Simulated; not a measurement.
C₂H₆AlClGe, SMILES [AlH2][GeH2][CH]=CCl, vertical energies of changing the electron count

Computed with the program's Python interface.

Run as a notebook:

```python
import dft


def energy(molecule, charge=0, unpaired=0):
    calc = molecule.calculation().basis(gaussian="6-31G*").functional("pbe")
    if charge:
        calc = calc.charge(charge)
    if unpaired:
        calc = calc.spin("collinear", total=unpaired)
    return calc.run(threads=1).report["free_energy_ev"]
```

```python
geometry_ang = [
    ("Al", [-1.3845, -0.4021, 1.74]),
    ("Ge", [0.3721, -1.0859, 0.2586]),
    ("C", [1.1161, 0.452, -0.62]),
    ("C", [0.4823, 1.2419, -1.397]),
    ("Cl", [1.1211, 2.624, -2.1967]),
    ("H", [-2.0336, -1.4144, 2.7458]),
    ("H", [-2.4766, 0.6646, 1.128]),
    ("H", [-0.1462, -2.0342, -0.8197]),
    ("H", [1.4661, -1.7889, 1.138]),
    ("H", [2.2011, 0.6731, -0.4205]),
    ("H", [-0.6525, 1.0129, -1.5359]),
]
molecule = dft.Crystal.molecule()
for symbol, xyz in geometry_ang:
    molecule = molecule.atom(symbol, xyz)
```

```python
# total-energy differences at one geometry
parent = energy(molecule, 0, 0)
cation = energy(molecule, 1, 1)
print(f"E(N)   = {parent:.5f} eV")
print(f"E(N-1) = {cation:.5f} eV  (1 unpaired)")
print(f"vertical ionisation energy {cation - parent:.3f} eV")
```

    E(N)   = -77778.74849 eV
    E(N-1) = -77770.29169 eV  (1 unpaired)
    vertical ionisation energy 8.457 eV

At this unrelaxed geometry removing an electron costs 8.46 eV.

Caveats:
- Total energies depend on the basis set; only differences at equal settings carry meaning.
- The geometry is a force-field or estimated start, not a minimum of this method, and the basis set is short of its limit. All parts are taken at fixed geometry, without zero-point energy. At an unrelaxed start these energies can be a whole eV from those at the minimum, and a small affinity can change sign.
- Run time: 20 s on 1 thread of Arm Neoverse V1, on a shared host, peak memory 0.28 GiB.
